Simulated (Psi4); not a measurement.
# SeF2 (SMILES F[Se]F): PBE0/cc-pVDZ (sweep point 1)

Aim: the vertical ionisation energy of SeF2 at PBE0/cc-pVDZ (sweep point 1), from 2 runs. 

The calculation is run with Psi4 1.11.

### Step 1. The molecule

SeF2 has 3 atoms, charge 0, and is taken as a singlet. SMILES: `F[Se]F`. Geometry: a GFN2-xTB relaxation, a rough one for these elements and not checked as a minimum.

Bond lengths: Se1–F2 1.794 Å, Se1–F3 1.792 Å. Angles: F2–Se1–F3 94.7°.

### Step 2. A single-point energy at PBE0/cc-pVDZ (sweep point 1)

The input, calc.in:

```
memory 1.6 GB

molecule molecule1 {
  0 1
  Se     0.004560    -0.007890    -0.809500
  F      1.316670    -0.018700     0.413670
  F     -1.321230     0.026590     0.395840
  units angstrom
  symmetry c1
}

set globals {
  basis cc-pVDZ
  puream true
  scf_type pk
  dft_radial_points 99
  dft_spherical_points 590
}

energy_value, wavefunction = energy("pbe0", return_wfn=True)
print_variables()
```

Started as:

```
$ psi4 -n 1 calc.in calc.out
```

calc.out:

```text
Psi4 1.11 release

   => Loading Basis Set <=

    Name: CC-PVDZ
    Role: ORBITAL
    Keyword: BASIS

         ---------------------------------------------------------
                                   SCF
                              RKS Reference
                        1 Threads,   1525 MiB Core
         ---------------------------------------------------------

  ==> Geometry <==

    Molecular point group: c1
    Full point group: Cs

    Geometry (in Angstrom), charge = 0, multiplicity = 1:

       Center              X                  Y                   Z               Mass
    ------------   -----------------  -----------------  -----------------  -----------------
         SE          -0.002269535585    -0.391304021202     0.000000000000    79.916521800000
         F           -1.314370993301     0.831922908585    -0.000000000000    18.998403162730
         F            1.323917763546     0.814092078727    -0.000000000000    18.998403162730

  Running in c1 symmetry.

  Rotational constants: A =      0.44392  B =      0.25494  C =      0.16194 [cm^-1]
  Rotational constants: A =  13308.29838  B =   7643.02125  C =   4854.85445 [MHz]
  Nuclear repulsion =  196.869732129516535

  Charge       = 0
  Multiplicity = 1
  Electrons    = 52
  Nalpha       = 26
  Nbeta        = 26

  ==> Algorithm <==

  SCF Algorithm Type is PK.
  DIIS enabled.
  MOM disabled.
  Fractional occupation disabled.
  Guess Type is SAD.
  Energy threshold   = 1.00e-06
  Density threshold  = 1.00e-06
  Integral threshold = 1.00e-12

  ==> Primary Basis <==

  Basis Set: CC-PVDZ
    Blend: CC-PVDZ
    Number of shells: 23
    Number of basis functions: 55
    Number of Cartesian functions: 59
    Spherical Harmonics?: true
    Max angular momentum: 2

  ==> DFT Potential <==

   => LibXC <=

    Version 7.1.2

   => Composite Functional: PBE0 <=

    PBE0 Hyb-GGA Exchange-Correlation Functional

    Deriv               =              1
    GGA                 =           TRUE
    Meta                =          FALSE

    Exchange Hybrid     =           TRUE
    MP2 Hybrid          =          FALSE

   => Exchange Functionals <=

    0.7500   Perdew, Burke & Ernzerhof

   => Exact (HF) Exchange <=

    0.2500               HF

   => Correlation Functionals <=

    1.0000   Perdew, Burke & Ernzerhof

   => LibXC Density Thresholds  <==

    XC_HYB_GGA_XC_PBEH:  1.00E-15

   => Molecular Quadrature <=

    Radial Scheme          =       TREUTLER
    Pruning Scheme         =           NONE
    Nuclear Scheme         =       TREUTLER

    Blocking Scheme        =         OCTREE
    BS radius alpha        =              1
    Pruning alpha          =              1
    Radial Points          =             99
    Spherical Points       =            590
    Total Points           =         165626
    Total Blocks           =           1263
    Max Points             =            256
    Max Functions          =             55
    Weights Tolerance      =       1.00E-15

  ==> Integral Setup <==

  Using in-core PK algorithm.
   Calculation information:
      Number of atoms:                   3
      Number of AO shells:              23
      Number of primitives:            134
      Number of atomic orbitals:        59
      Number of basis functions:        55

      Integral cutoff                 1.00e-12
      Number of threads:                 1

  Performing in-core PK
  Using 2373140 doubles for integral storage.
  We computed 37572 shell quartets total.
  Whereas there are 38226 unique shell quartets.

  ==> DiskJK: Disk-Based J/K Matrices <==

    J tasked:                  Yes
    K tasked:                  Yes
    wK tasked:                  No
    Memory [MiB]:              917
    Schwarz Cutoff:          1E-12

  Cached 100.0% of DFT collocation blocks in 0.221 [GiB].

  Minimum eigenvalue in the overlap matrix is 4.5978632831E-02.
  Reciprocal condition number of the overlap matrix is 1.7396895386E-02.
    Using symmetric orthogonalization.

  ==> Pre-Iterations <==

  SCF Guess: Superposition of Atomic Densities via on-the-fly atomic UHF (no occupation information).

   -------------------------
    Irrep   Nso     Nmo
   -------------------------
     A         55      55
   -------------------------
    Total      55      55
   -------------------------

  ==> Iterations <==

                        Total Energy        Delta E     RMS |[F,P]|

   @RKS iter SAD: -2597.81751221794229   -2.59782e+03   0.00000e+00
   @RKS iter   1: -2600.50790361024337   -2.69039e+00   1.39254e-02 DIIS/ADIIS
   @RKS iter   2: -2600.64671258034468   -1.38809e-01   6.69838e-03 DIIS/ADIIS
   @RKS iter   3: -2600.68719577644379   -4.04832e-02   6.94121e-04 DIIS/ADIIS
   @RKS iter   4: -2600.68771096663431   -5.15190e-04   3.25850e-04 DIIS/ADIIS
   @RKS iter   5: -2600.68781735871198   -1.06392e-04   8.69584e-05 DIIS
   @RKS iter   6: -2600.68782549854086   -8.13983e-06   7.20421e-06 DIIS
   @RKS iter   7: -2600.68782558433895   -8.57981e-08   2.67327e-06 DIIS
   @RKS iter   8: -2600.68782559089868   -6.55973e-09   1.09550e-06 DIIS
   @RKS iter   9: -2600.68782559235751   -1.45883e-09   5.94345e-08 DIIS
  Energy and wave function converged.

  ==> Post-Iterations <==

   Electrons on quadrature grid:
      Ntotal   =   51.9999998098 ; deviation = -1.902e-07

    Orbital Energies [Eh]
    ---------------------

    Doubly Occupied:

       1A   -454.425030     2A    -58.368923     3A    -52.382446
       4A    -52.381361     5A    -52.376048     6A    -24.796220
       7A    -24.795861     8A     -8.021326     9A     -5.951794
      10A     -5.947631    11A     -5.927743    12A     -2.275614
      13A     -2.274403    14A     -2.257949    15A     -2.254619
      16A     -2.250477    17A     -1.229390    18A     -1.204583
      19A     -0.737284    20A     -0.519548    21A     -0.488169
      22A     -0.467254    23A     -0.433156    24A     -0.423370
      25A     -0.422612    26A     -0.264516

    Virtual:

      27A     -0.096224    28A     -0.061911    29A      0.355334
      30A      0.408860    31A      0.413879    32A      0.427540
      33A      0.491146    34A      0.502114    35A      0.503663
      36A      0.606185    37A      0.721120    38A      1.201832
      39A      1.216733    40A      1.239017    41A      1.263039
      42A      1.279937    43A      1.302004    44A      2.017634
      45A      2.183777    46A      3.541405    47A      3.568725
      48A      3.570801    49A      3.573142    50A      3.573705
      51A      3.583261    52A      3.591358    53A      3.624772
      54A      3.679812    55A      3.786448

    Final Occupation by Irrep:
              A
    DOCC [    26 ]
    NA   [    26 ]
    NB   [    26 ]

  @RKS Final Energy: -2600.68782559235751

   => Energetics <=

    Nuclear Repulsion Energy =            196.8697321295165352
    One-Electron Energy =               -4012.4323491229279171
    Two-Electron Energy =                1296.0794060663749860
    DFT Exchange-Correlation Energy =     -81.2046146653214578
    Empirical Dispersion Energy =           0.0000000000000000
    VV10 Nonlocal Energy =                  0.0000000000000000
    Total Energy =                      -2600.6878255923579673

Computation Completed

Properties will be evaluated at   0.000000,   0.000000,   0.000000 [a0]

Properties computed using the SCF density matrix

 Multipole Moments:

 ------------------------------------------------------------------------------------
     Multipole            Electronic (a.u.)      Nuclear  (a.u.)        Total (a.u.)
 ------------------------------------------------------------------------------------

 L = 1.  Multiply by 2.5417464519 to convert [e a0] to [Debye]
 Dipole X            :         -0.0204983            0.0165478           -0.0039505
 Dipole Y            :         -3.8335670            2.8531050           -0.9804619
 Dipole Z            :          0.0000000           -0.0000000            0.0000000
 Magnitude           :                                                    0.9804699

 ------------------------------------------------------------------------------------

	total time  =         16 seconds =       0.27 minutes

  Variable Map:
  ----------------------------------------------------------------------------
  "CURRENT ENERGY"              =>   -2600.687825592358
  "CURRENT REFERENCE ENERGY"    =>   -2600.687825592358
  "DD SOLVATION ENERGY"         =>       0.000000000000
  "DFT FUNCTIONAL TOTAL ENERGY" =>   -2600.687825592358
  "DFT TOTAL ENERGY"            =>   -2600.687825592358
  "DFT VV10 ENERGY"             =>       0.000000000000
  "DFT XC ENERGY"               =>     -81.204614665321
  "GRID ELECTRONS ALPHA"        =>      25.999999904916
  "GRID ELECTRONS BETA"         =>      25.999999904916
  "GRID ELECTRONS TOTAL"        =>      51.999999809832
  "NUCLEAR REPULSION ENERGY"    =>     196.869732129517
  "ONE-ELECTRON ENERGY"         =>   -4012.432349122928
  "PCM POLARIZATION ENERGY"     =>       0.000000000000
  "PE ENERGY"                   =>       0.000000000000
  "SCF ITERATION ENERGY"        =>   -2600.687825592358
  "SCF ITERATIONS"              =>       9.000000000000
  "SCF TOTAL ENERGY"            =>   -2600.687825592358
  "TWO-ELECTRON ENERGY"         =>    1296.079406066375
  "XC GRID RADIAL POINTS"       =>      99.000000000000
  "XC GRID SPHERICAL POINTS"    =>     590.000000000000
  "XC GRID TOTAL POINTS"        =>  165626.000000000000

  Array Variable Map:
  ----------------------------------------------------------------------------
  "CURRENT DIPOLE"              =>      -0.003950513654 ... 0.000000000000 1 by 3
  "SCF DIPOLE"                  =>      -0.003950513654 ... 0.000000000000 1 by 3
  "SCF TOTAL ENERGIES"          =>   -2597.817512217942 ... -2600.687825592358 1 by 10

    Psi4 run time: 0:00:16.65
```

Wall time 19 s (1 thread of Intel Xeon Platinum 8175M at 2.50GHz (Skylake/Cascade Lake), shared host); peak memory 0.64 GiB.

### Step 3. The doublet cation, same level

The input, input.inp:

```
memory 1600 MB

molecule molecule1 {
  1 2
  Se     0.004560    -0.007890    -0.809500
  F      1.316670    -0.018700     0.413670
  F     -1.321230     0.026590     0.395840
  units angstrom
  symmetry c1
}

set basis cc-pVDZ
set reference uks
set puream true
set scf_type pk
set dft_radial_points 99
set dft_spherical_points 590
set maxiter 150

energy_value = energy("pbe0")
```

Started as:

```
$ psi4 -i input.inp -o input.out -n 1
```

input.out:

```text
Psi4 1.11 release

   => Loading Basis Set <=

    Name: CC-PVDZ
    Role: ORBITAL
    Keyword: BASIS

         ---------------------------------------------------------
                                   SCF
                              UKS Reference
                        1 Threads,   1525 MiB Core
         ---------------------------------------------------------

  ==> Geometry <==

    Molecular point group: c1
    Full point group: Cs

    Geometry (in Angstrom), charge = 1, multiplicity = 2:

       Center              X                  Y                   Z               Mass
    ------------   -----------------  -----------------  -----------------  -----------------
         SE          -0.002269535585    -0.391304021202     0.000000000000    79.916521800000
         F           -1.314370993301     0.831922908585    -0.000000000000    18.998403162730
         F            1.323917763546     0.814092078727    -0.000000000000    18.998403162730

  Running in c1 symmetry.

  Rotational constants: A =      0.44392  B =      0.25494  C =      0.16194 [cm^-1]
  Rotational constants: A =  13308.29838  B =   7643.02125  C =   4854.85445 [MHz]
  Nuclear repulsion =  196.869732129516535

  Charge       = 1
  Multiplicity = 2
  Electrons    = 51
  Nalpha       = 26
  Nbeta        = 25

  ==> Algorithm <==

  SCF Algorithm Type is PK.
  DIIS enabled.
  MOM disabled.
  Fractional occupation disabled.
  Guess Type is SAD.
  Energy threshold   = 1.00e-06
  Density threshold  = 1.00e-06
  Integral threshold = 1.00e-12

  ==> Primary Basis <==

  Basis Set: CC-PVDZ
    Blend: CC-PVDZ
    Number of shells: 23
    Number of basis functions: 55
    Number of Cartesian functions: 59
    Spherical Harmonics?: true
    Max angular momentum: 2

  ==> DFT Potential <==

   => LibXC <=

    Version 7.1.2

   => Composite Functional: PBE0 <=

    PBE0 Hyb-GGA Exchange-Correlation Functional

    Deriv               =              1
    GGA                 =           TRUE
    Meta                =          FALSE

    Exchange Hybrid     =           TRUE
    MP2 Hybrid          =          FALSE

   => Exchange Functionals <=

    0.7500   Perdew, Burke & Ernzerhof

   => Exact (HF) Exchange <=

    0.2500               HF

   => Correlation Functionals <=

    1.0000   Perdew, Burke & Ernzerhof

   => LibXC Density Thresholds  <==

    XC_HYB_GGA_XC_PBEH:  1.00E-15

   => Molecular Quadrature <=

    Radial Scheme          =       TREUTLER
    Pruning Scheme         =           NONE
    Nuclear Scheme         =       TREUTLER

    Blocking Scheme        =         OCTREE
    BS radius alpha        =              1
    Pruning alpha          =              1
    Radial Points          =             99
    Spherical Points       =            590
    Total Points           =         165626
    Total Blocks           =           1263
    Max Points             =            256
    Max Functions          =             55
    Weights Tolerance      =       1.00E-15

  ==> Integral Setup <==

  Using in-core PK algorithm.
   Calculation information:
      Number of atoms:                   3
      Number of AO shells:              23
      Number of primitives:            134
      Number of atomic orbitals:        59
      Number of basis functions:        55

      Integral cutoff                 1.00e-12
      Number of threads:                 1

  Performing in-core PK
  Using 2373140 doubles for integral storage.
  We computed 37572 shell quartets total.
  Whereas there are 38226 unique shell quartets.

  ==> DiskJK: Disk-Based J/K Matrices <==

    J tasked:                  Yes
    K tasked:                  Yes
    wK tasked:                  No
    Memory [MiB]:              917
    Schwarz Cutoff:          1E-12

  Cached 100.0% of DFT collocation blocks in 0.221 [GiB].

  Minimum eigenvalue in the overlap matrix is 4.5978632831E-02.
  Reciprocal condition number of the overlap matrix is 1.7396895386E-02.
    Using symmetric orthogonalization.

  ==> Pre-Iterations <==

  SCF Guess: Superposition of Atomic Densities via on-the-fly atomic UHF (no occupation information).

   -------------------------
    Irrep   Nso     Nmo
   -------------------------
     A         55      55
   -------------------------
    Total      55      55
   -------------------------

  ==> Iterations <==

                        Total Energy        Delta E     RMS |[F,P]|

   @UKS iter SAD: -2597.81751221794229   -2.59782e+03   0.00000e+00
   @UKS iter   1: -2600.19965085797639   -2.38214e+00   1.25775e-02 ADIIS/DIIS
   @UKS iter   2: -2600.30300755322241   -1.03357e-01   4.34985e-03 ADIIS/DIIS
   @UKS iter   3: -2600.31453838222978   -1.15308e-02   1.55908e-03 ADIIS/DIIS
   @UKS iter   4: -2600.31660847143894   -2.07009e-03   5.49302e-04 ADIIS/DIIS
   @UKS iter   5: -2600.31701500741610   -4.06536e-04   7.58896e-05 DIIS
   @UKS iter   6: -2600.31702429317875   -9.28576e-06   3.25439e-05 DIIS
   @UKS iter   7: -2600.31702539369371   -1.10051e-06   2.45424e-05 DIIS
   @UKS iter   8: -2600.31702644239294   -1.04870e-06   3.49296e-06 DIIS
   @UKS iter   9: -2600.31702653314960   -9.07567e-08   1.19157e-06 DIIS
   @UKS iter  10: -2600.31702654153105   -8.38145e-09   4.37546e-07 DIIS
  Energy and wave function converged.

  ==> Post-Iterations <==

   Electrons on quadrature grid:
      Nalpha   =   25.9999998762 ; deviation = -1.238e-07
      Nbeta    =   24.9999998819 ; deviation = -1.181e-07
      Ntotal   =   50.9999997580 ; deviation = -2.420e-07

   @Spin Contamination Metric:   3.040794697E-03
   @S^2 Expected:                7.500000000E-01
   @S^2 Observed:                7.530407947E-01
   @S   Expected:                5.000000000E-01
   @S   Observed:                5.000000000E-01

    Orbital Energies [Eh]
    ---------------------

    Alpha Occupied:

       1A   -454.800018     2A    -58.740275     3A    -52.752691
       4A    -52.752187     5A    -52.751539     6A    -25.111290
       7A    -25.110883     8A     -8.391586     9A     -6.316136
      10A     -6.311843    11A     -6.310454    12A     -2.636338
      13A     -2.635701    14A     -2.632536    15A     -2.629147
      16A     -2.629117    17A     -1.534824    18A     -1.506788
      19A     -1.078815    20A     -0.819431    21A     -0.791519
      22A     -0.781890    23A     -0.736266    24A     -0.721266
      25A     -0.713060    26A     -0.616508

    Alpha Virtual:

      27A     -0.405679    28A     -0.375752    29A      0.058747
      30A      0.118442    31A      0.124349    32A      0.134946
      33A      0.145883    34A      0.169749    35A      0.189595
      36A      0.269888    37A      0.409464    38A      0.936323
      39A      0.937017    40A      0.975867    41A      0.984653
      42A      1.016563    43A      1.036027    44A      1.729599
      45A      1.893650    46A      3.247359    47A      3.267392
      48A      3.270212    49A      3.272742    50A      3.274767
      51A      3.280962    52A      3.288146    53A      3.329333
      54A      3.378696    55A      3.485958

    Beta Occupied:

       1A   -454.797728     2A    -58.738931     3A    -52.751688
       4A    -52.750595     5A    -52.746866     6A    -25.107765
       7A    -25.107368     8A     -8.387713     9A     -6.314319
      10A     -6.310173    11A     -6.299729    12A     -2.635265
      13A     -2.634199    14A     -2.626434    15A     -2.623066
      16A     -2.621819    17A     -1.526097    18A     -1.498929
      19A     -1.043035    20A     -0.815004    21A     -0.782508
      22A     -0.744880    23A     -0.715268    24A     -0.710560
      25A     -0.708119

    Beta Virtual:

      26A     -0.475115    27A     -0.392788    28A     -0.358977
      29A      0.082598    30A      0.133869    31A      0.141917
      32A      0.157027    33A      0.192431    34A      0.197045
      35A      0.210931    36A      0.314376    37A      0.417381
      38A      0.938460    39A      0.950315    40A      0.977186
      41A      0.998959    42A      1.017888    43A      1.037259
      44A      1.734212    45A      1.899885    46A      3.247409
      47A      3.277074    48A      3.280029    49A      3.283334
      50A      3.283882    51A      3.290729    52A      3.298082
      53A      3.330058    54A      3.383276    55A      3.489321

    Final Occupation by Irrep:
              A
    DOCC [    25 ]
    SOCC [     1 ]
    NA   [    26 ]
    NB   [    25 ]

  @UKS Final Energy: -2600.31702654153105

   => Energetics <=

    Nuclear Repulsion Energy =            196.8697321295165352
    One-Electron Energy =               -3994.8500328679888298
    Two-Electron Energy =                1278.5562827240871684
    DFT Exchange-Correlation Energy =     -80.8930085271457529
    Empirical Dispersion Energy =           0.0000000000000000
    VV10 Nonlocal Energy =                  0.0000000000000000
    Total Energy =                      -2600.3170265415310496

  UHF NO Occupations:
  HONO-2 :   24  A 1.9997856
  HONO-1 :   25  A 1.9990457
  HONO-0 :   26  A 1.0000000
  LUNO+0 :   27  A 0.0009543
  LUNO+1 :   28  A 0.0002144
  LUNO+2 :   29  A 0.0001638
  LUNO+3 :   30  A 0.0000995

Computation Completed

Properties will be evaluated at   0.000000,   0.000000,   0.000000 [a0]

Properties computed using the SCF density matrix

 Multipole Moments:

 ------------------------------------------------------------------------------------
     Multipole            Electronic (a.u.)      Nuclear  (a.u.)        Total (a.u.)
 ------------------------------------------------------------------------------------

 L = 1.  Multiply by 2.5417464519 to convert [e a0] to [Debye]
 Dipole X            :         -0.0222243            0.0165478           -0.0056765
 Dipole Y            :         -4.0447865            2.8531050           -1.1916815
 Dipole Z            :         -0.0000000           -0.0000000           -0.0000000
 Magnitude           :                                                    1.1916950

 ------------------------------------------------------------------------------------

	total time  =         22 seconds =       0.37 minutes

    Psi4 run time: 0:00:21.99
```

Run time: 24 s. Hardware: 1 thread of Intel Xeon Platinum 8175M at 2.50GHz (Skylake/Cascade Lake), shared host; peak memory 0.64 GiB.

### Step 4. Outcome

At PBE0/cc-pVDZ (sweep point 1):

| quantity | value |
| --- | --- |
| singlet SeF2: total energy | -2600.68783 Eh |
| singlet SeF2: dipole moment | 2.49 D |
| singlet SeF2: HOMO energy | -7.20 eV |
| singlet SeF2: LUMO energy | -2.62 eV |
| singlet SeF2: HOMO–LUMO gap | 4.58 eV |
| doublet cation: total energy | -2600.31703 Eh |
| doublet cation: HOMO energy (highest over α and β) | -16.78 eV |
| doublet cation: LUMO energy (lowest over α and β) | -12.93 eV |
| doublet cation: ⟨S²⟩ | 0.753 |
| vertical ionisation energy (to the doublet cation) | 10.090 eV |

The vertical ionisation energy comes to 10.09 eV (974 kJ/mol). −ε(HOMO) before ionisation, 7.20 eV, is 2.89 eV below this ionisation energy.
